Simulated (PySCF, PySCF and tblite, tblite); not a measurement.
# C7H15N: conformers and averaged spectra, part 2 of 2

PySCF and tblite. Atoms count from 0.

## 4. Single-point energy, conformer 1: B3LYP/def2-SVP in chloroform

What the job is given:

```
{"job": {"xc": "B3LYP", "basis": "def2-SVP", "solvent": "chloroform", "kind": "sp"}, "charge": 0, "multiplicity": 1}
C     -1.047959     1.399349    -0.801606
C     -0.639505     0.242081     0.119645
C     -1.557197    -0.946094    -0.178207
C     -0.822836     0.665931     1.580791
C      0.848376    -0.076750    -0.089610
N      1.657678     1.108020     0.069406
C      1.307059    -1.137028    -1.062852
C      1.441054    -1.355103     0.419385
H     -2.121323     1.563087    -0.737910
H     -0.546244     2.317528    -0.510483
H     -0.797394     1.170449    -1.835838
H     -1.279812    -1.825286     0.396319
H     -2.578822    -0.683014     0.088162
H     -1.543337    -1.199599    -1.235371
H     -0.620210    -0.170861     2.244633
H     -0.130948     1.468738     1.818224
H     -1.839969     1.009721     1.753394
H      1.609868     1.688411    -0.761254
H      2.628357     0.858648     0.218442
H      2.210104    -0.943527    -1.626083
H      0.584646    -1.725717    -1.603673
H      2.430038    -1.316365     0.853784
H      0.803623    -2.085635     0.890781
```

The log of the run:

```text
coarse grid: 17968 points
cycle   1  E = -330.1076694454  dE =  8.008e-01  |g| = 5.712e-01  |ddm| = 4.806e+00
cycle   2  E = -330.0776144829  dE =  3.005e-02  |g| = 6.778e-01  |ddm| = 1.510e+00
cycle   3  E = -330.1956786565  dE = -1.181e-01  |g| = 4.530e-02  |ddm| = 8.730e-01
cycle   4  E = -330.1959375093  dE = -2.589e-04  |g| = 3.061e-02  |ddm| = 8.613e-02
cycle   5  E = -330.1961546832  dE = -2.172e-04  |g| = 4.404e-03  |ddm| = 3.693e-02
cycle   6  E = -330.1961589188  dE = -4.236e-06  |g| = 1.016e-03  |ddm| = 6.780e-03
final grid: 170032 points
cycle   7  E = -330.2593889567  dE = -8.094e-05  |g| = 7.563e-03  |ddm| = 5.956e-02
cycle   8  E = -330.2593823700  dE =  6.587e-06  |g| = 9.143e-03  |ddm| = 1.987e-02
cycle   9  E = -330.2594040038  dE = -2.163e-05  |g| = 5.672e-04  |ddm| = 1.162e-02
cycle  10  E = -330.2594040624  dE = -5.858e-08  |g| = 2.784e-04  |ddm| = 1.054e-03
cycle  11  E = -330.2594040808  dE = -1.842e-08  |g| = 3.783e-05  |ddm| = 3.379e-04
cycle  12  E = -330.2594040812  dE = -3.192e-10  |g| = 1.235e-05  |ddm| = 6.892e-05
converged SCF energy = -330.2594040812
```

Run time: 13 s. Hardware: 1 thread of AMD EPYC 7B13, shared host; peak memory 0.81 GiB.

This run: HOMO -6.02 eV, LUMO 1.52 eV; dipole 1.39 D.

## 5. Shieldings, conformer 2: wB97X-D/pcSseg-1 in chloroform

What the job is given:

```
{"job": {"xc": "wB97X-D", "basis": "pcSseg-1", "solvent": "chloroform", "kind": "nmr", "pop": false}, "charge": 0, "multiplicity": 1}
C     -1.592600    -0.825458    -0.489813
C     -0.601590     0.130268     0.188429
C     -0.828429     0.108967     1.706894
C     -0.878956     1.551978    -0.307509
C      0.833522    -0.339338    -0.125247
N      1.273735    -1.553020     0.517766
C      1.955179     0.630940    -0.361000
C      1.407505    -0.171813    -1.504450
H     -2.615839    -0.534263    -0.261970
H     -1.458353    -0.805894    -1.568880
H     -1.451717    -1.849079    -0.147685
H     -0.808214    -0.905974     2.099354
H     -0.062446     0.694838     2.212070
H     -1.800002     0.536984     1.943874
H     -1.931407     1.787367    -0.160207
H     -0.293743     2.279955     0.248438
H     -0.657996     1.658007    -1.365703
H      0.644962    -2.322553     0.318624
H      1.331504    -1.435045     1.522586
H      2.922515     0.348253     0.024292
H      1.764795     1.691000    -0.337063
H      2.011010    -0.983153    -1.879429
H      0.831812     0.334018    -2.263292
```

The log of the run:

```text
coarse grid: 17968 points
cycle   1  E = -330.2592886267  dE =  1.290e+00  |g| = 4.025e-01  |ddm| = 4.040e+00
cycle   2  E = -330.2842812596  dE = -2.499e-02  |g| = 2.978e-01  |ddm| = 5.719e-01
cycle   3  E = -330.3027323087  dE = -1.845e-02  |g| = 3.831e-02  |ddm| = 2.221e-01
cycle   4  E = -330.3030270082  dE = -2.947e-04  |g| = 1.806e-02  |ddm| = 4.685e-02
cycle   5  E = -330.3030995738  dE = -7.257e-05  |g| = 3.357e-03  |ddm| = 1.878e-02
cycle   6  E = -330.3031028010  dE = -3.227e-06  |g| = 5.434e-04  |ddm| = 5.054e-03
final grid: 170032 points
cycle   7  E = -330.3560154882  dE = -2.885e-04  |g| = 5.772e-03  |ddm| = 6.147e-02
cycle   8  E = -330.3560214598  dE = -5.972e-06  |g| = 4.346e-03  |ddm| = 1.259e-02
cycle   9  E = -330.3560253354  dE = -3.876e-06  |g| = 6.041e-04  |ddm| = 3.351e-03
cycle  10  E = -330.3560254470  dE = -1.115e-07  |g| = 2.831e-04  |ddm| = 1.438e-03
cycle  11  E = -330.3560254658  dE = -1.881e-08  |g| = 5.700e-05  |ddm| = 3.184e-04
cycle  12  E = -330.3560254670  dE = -1.193e-09  |g| = 1.215e-05  |ddm| = 1.507e-04
cycle  13  E = -330.3560254670  dE = -6.366e-11  |g| = 4.733e-06  |ddm| = 3.309e-05
converged SCF energy = -330.3560254670

GIAO shielding tensors (ppm)
atom      isotropic    diamagn.    paramagn.     s11        s22        s33       span
  0 C      159.140     248.668     -89.528    139.538    150.854    187.028     47.490
  1 C      151.558     241.091     -89.533    143.635    148.618    162.420     18.785
  2 C      157.949     248.538     -90.589    142.894    146.711    184.241     41.347
  3 C      159.495     249.194     -89.699    142.298    148.895    187.291     44.993
  4 C      144.563     246.630    -102.067    119.359    123.133    191.197     71.837
  5 N      221.640     320.114     -98.474    192.894    217.161    254.865     61.972
  6 C      173.199     252.744     -79.545    143.198    175.222    201.176     57.979
  7 C      173.719     253.301     -79.582    144.862    172.834    203.460     58.599
  8 H       31.036      31.966      -0.930     26.847     28.503     37.759     10.913
  9 H       30.894      32.422      -1.528     26.330     29.417     36.935     10.605
 10 H       30.433      32.738      -2.305     26.035     29.103     36.161     10.125
 11 H       30.422      32.765      -2.343     26.221     28.984     36.060      9.839
 12 H       30.796      32.325      -1.529     26.609     28.710     37.070     10.460
 13 H       30.947      31.808      -0.861     27.030     28.453     37.357     10.327
 14 H       31.113      31.987      -0.874     26.887     28.517     37.937     11.050
 15 H       31.106      32.684      -1.578     26.746     29.384     37.189     10.442
 16 H       31.328      32.870      -1.542     26.178     30.836     36.971     10.793
 17 H       30.277      34.425      -4.147     22.977     27.912     39.943     16.967
 18 H       30.440      34.131      -3.691     23.637     27.348     40.336     16.699
 19 H       31.376      31.540      -0.164     25.447     27.646     41.034     15.587
 20 H       31.120      32.998      -1.878     24.508     30.169     38.683     14.175
 21 H       31.369      31.795      -0.426     25.560     27.675     40.871     15.311
 22 H       31.250      33.141      -1.891     24.926     29.871     38.954     14.029
```

Wall time 44 s (1 thread of AMD EPYC 7B13, shared host); peak memory 1.3 GiB.

This run: HOMO -8.68 eV, LUMO 3.25 eV; dipole 1.65 D.

## 6. Single-point energy, conformer 2: B3LYP/def2-SVP in chloroform

The job, as its differences from that of step 5:

```diff
@@ -1,2 +1,2 @@
-{"job": {"xc": "wB97X-D", "basis": "pcSseg-1", "solvent": "chloroform", "kind": "nmr", "pop": false}, "charge": 0, "multiplicity": 1}
+{"job": {"xc": "B3LYP", "basis": "def2-SVP", "solvent": "chloroform", "kind": "sp"}, "charge": 0, "multiplicity": 1}
 C     -1.592600    -0.825458    -0.489813
```

The log of the run:

```text
coarse grid: 17968 points
cycle   1  E = -330.1093541885  dE =  7.935e-01  |g| = 5.721e-01  |ddm| = 4.800e+00
cycle   2  E = -330.0798894906  dE =  2.946e-02  |g| = 6.783e-01  |ddm| = 1.479e+00
cycle   3  E = -330.1974320980  dE = -1.175e-01  |g| = 3.628e-02  |ddm| = 8.424e-01
cycle   4  E = -330.1975791891  dE = -1.471e-04  |g| = 2.549e-02  |ddm| = 7.253e-02
cycle   5  E = -330.1977259753  dE = -1.468e-04  |g| = 4.400e-03  |ddm| = 3.204e-02
cycle   6  E = -330.1977302555  dE = -4.280e-06  |g| = 9.585e-04  |ddm| = 5.634e-03
final grid: 170032 points
cycle   7  E = -330.2614325213  dE = -8.478e-05  |g| = 7.863e-03  |ddm| = 6.004e-02
cycle   8  E = -330.2614256172  dE =  6.904e-06  |g| = 9.452e-03  |ddm| = 2.070e-02
cycle   9  E = -330.2614488309  dE = -2.321e-05  |g| = 4.357e-04  |ddm| = 1.174e-02
cycle  10  E = -330.2614488605  dE = -2.965e-08  |g| = 2.636e-04  |ddm| = 9.503e-04
cycle  11  E = -330.2614488770  dE = -1.646e-08  |g| = 3.537e-05  |ddm| = 3.099e-04
cycle  12  E = -330.2614488773  dE = -2.701e-10  |g| = 1.251e-05  |ddm| = 6.039e-05
converged SCF energy = -330.2614488773
```

Wall time 13 s (1 thread of AMD EPYC 7B13, shared host); peak memory 0.81 GiB.

Key values: HOMO -6.30 eV, LUMO 1.42 eV; dipole 1.49 D.

## 7. Averages: properties at wB97X-D/pcSseg-1 in chloroform

What the job is given:

```
{"job": {"study": "conf", "smiles": "CC(C)(C)C1(N)CC1", "search": {"seed": 3827, "n_embed": 90, "ff_keep": 18, "window": 3.0, "nmax": 8, "temps": [200, 250, 298.15, 350, 400], "t_ref": 298.15, "order": 0.0005}, "level": {"nmr": {"xc": "wB97X-D", "basis": "pcSseg-1", "solvent": "chloroform"}, "sp": {"xc": "B3LYP", "basis": "def2-SVP", "solvent": "chloroform"}}, "kind": "conf"}, "charge": 0, "multiplicity": 1}
C     -1.592600    -0.825458    -0.489813
C     -0.601590     0.130268     0.188429
C     -0.828429     0.108967     1.706894
C     -0.878956     1.551978    -0.307509
C      0.833522    -0.339338    -0.125247
N      1.273735    -1.553020     0.517766
C      1.955179     0.630940    -0.361000
C      1.407505    -0.171813    -1.504450
H     -2.615839    -0.534263    -0.261970
H     -1.458353    -0.805894    -1.568880
H     -1.451717    -1.849079    -0.147685
H     -0.808214    -0.905974     2.099354
H     -0.062446     0.694838     2.212070
H     -1.800002     0.536984     1.943874
H     -1.931407     1.787367    -0.160207
H     -0.293743     2.279955     0.248438
H     -0.657996     1.658007    -1.365703
H      0.644962    -2.322553     0.318624
H      1.331504    -1.435045     1.522586
H      2.922515     0.348253     0.024292
H      1.764795     1.691000    -0.337063
H      2.011010    -0.983153    -1.879429
H      0.831812     0.334018    -2.263292
```

The log of the run:

```text
conformer  sym    E(xTB)   E(DFT)   G(298.15 K)  weight  dipole/D
    1     C1      0.000    1.352    1.313   0.0983    1.389
    2     C1      0.318    0.000    0.000   0.9017    1.491

mean shielding (ppm) by class
class atoms           200 K      250 K   298.15 K      350 K      400 K
  0 C  0,2,3        158.881    158.899    158.919     158.94    158.958
  1 C  1            151.561    151.564    151.567    151.571    151.574
  2 C  4            144.536     144.51    144.482    144.453    144.428
  3 N  5            221.381    221.136    220.877    220.605    220.362
  4 C  6,7          173.468    173.477    173.486    173.496    173.505
  5 H  8,9,10        30.895     30.893     30.891     30.889     30.887
  6 H  17,18          30.38       30.4     30.421     30.443     30.463
  7 H  19,21         31.378     31.384      31.39     31.396     31.402
  8 H  20,22         31.183     31.181     31.179     31.177     31.175
```

The search (ETKDG and KDG, MMFF94s, GFN2-xTB) embedded 90 structures, kept 2 distinct ones after the force field and 2 after xTB; 2 were carried on (window 3.0 kcal/mol at the search's own energies). Energies: B3LYP/def2-SVP in chloroform with D3(BJ).

Conformer by conformer (298 K):

| no. | group | mirror pair | ΔE xTB | ΔE DFT | ΔG | weight (%) | μ (D) | C0–C1–C4–N5 (°) | C1–C4–N5–H17 (°) | A, B, C (GHz) |
| --- | --- | --- | --- | --- | --- | --- | --- | --- | --- | --- |
| 1 | C1 | yes | 0.00 | 1.35 | 1.31 | 9.8 | 1.39 | 54 | -78 | 2.65, 1.82, 1.60 |
| 2 | C1 | yes | 0.32 | 0.00 | 0.00 | 90.2 | 1.49 | -71 | 56 | 2.65, 1.80, 1.59 |

Energies in kcal/mol. ΔG holds xTB vibrations and rotation, symmetry numbers and mirror pairs.

Weights (%) by temperature:

| no. | 200 K | 250 K | 298 K | 350 K | 400 K |
| --- | --- | --- | --- | --- | --- |
| 2 | 96.7 | 93.5 | 90.2 | 86.7 | 83.5 |
| 1 | 3.3 | 6.5 | 9.8 | 13.3 | 16.5 |

How the weights hang on the way they are made:

| scheme | 2 | 1 | mean μ (D) |
| --- | --- | --- | --- |
| DFT free energy | 90 | 10 | 1.48 |
| DFT energy, symmetry counted | 91 | 9 | 1.48 |
| DFT energy alone | 91 | 9 | 1.48 |
| xTB energy, symmetry counted | 37 | 63 | 1.43 |
| xTB free energy | 35 | 65 | 1.43 |
| lowest conformer only | 100 | 0 | 1.49 |
| equal weights | 50 | 50 | 1.44 |
| conformers found from three starts alone | 0 | 100 | 1.39 |

Shifts against references run at the same level (¹H TMS 31.81, ¹³C TMS 187.7 ppm of shielding), by class of atoms, at 298 K:

| atoms | environment | no. 2 | no. 1 | average |
| --- | --- | --- | --- | --- |
| C4 | three-membered-ring carbon | 43.2 | 44.0 | 43.2 |
| C1 | quaternary sp3 carbon | 36.2 | 36.1 | 36.2 |
| C0, C2, C3 | methyl carbon | 28.9 | 28.3 | 28.8 |
| C6, C7 | three-membered-ring carbon | 14.3 | 14.0 | 14.2 |
| H17, H18 | hydrogen on an amine nitrogen | 1.45 | 0.82 | 1.39 |
| H8, H9, H10 and 6 more | hydrogen on a methyl carbon | 0.92 | 0.98 | 0.92 |
| H20, H22 | hydrogen on a three-membered-ring carbon | 0.63 | 0.69 | 0.63 |
| H19, H21 | hydrogen on a three-membered-ring carbon | 0.44 | 0.26 | 0.42 |
| N5 | amine nitrogen | 221.6 (σ) | 213.9 (σ) | 220.9 (σ) |

Effective distances for nuclear Overhauser effects, ⟨r⁻⁶⟩^(−1/6) as a mean over all pairs of two classes, so longer than the nearest pair where a class holds remote atoms (Å): H19···H20 2.02; H8···H20 2.96; H8···H17 3.00; H17···H19 3.00; H17···H20 3.87.

## 8. Summary of results

What follows sums up all 2 parts.

| quantity | value |
| --- | --- |
| conformers | 2; the first in weight is no. 2 (C1), 90 % at 298 K |
| root-mean-square dipole | 1.48 D |
| averaged ¹³C shifts (wB97X-D/pcSseg-1 in chloroform) | 43.2, 36.2, 28.8, 14.2 ppm |
| averaged ¹H shifts (wB97X-D/pcSseg-1 in chloroform) | 1.39, 0.92, 0.63, 0.42 ppm |

What this shows: At 298 K conformer 2 holds 90 % of the ensemble (97 % at 200 K, 84 % at 400 K). xTB puts no. 1 lowest, DFT no. 2. Among conformers over 5 %, H17, H18 differ by 0.63 ppm, while the average moves by 0.08 ppm from 200 to 400 K. Protons on O, N, S or Se exchange and bind to solvent, so their values hold for the lone molecule only.
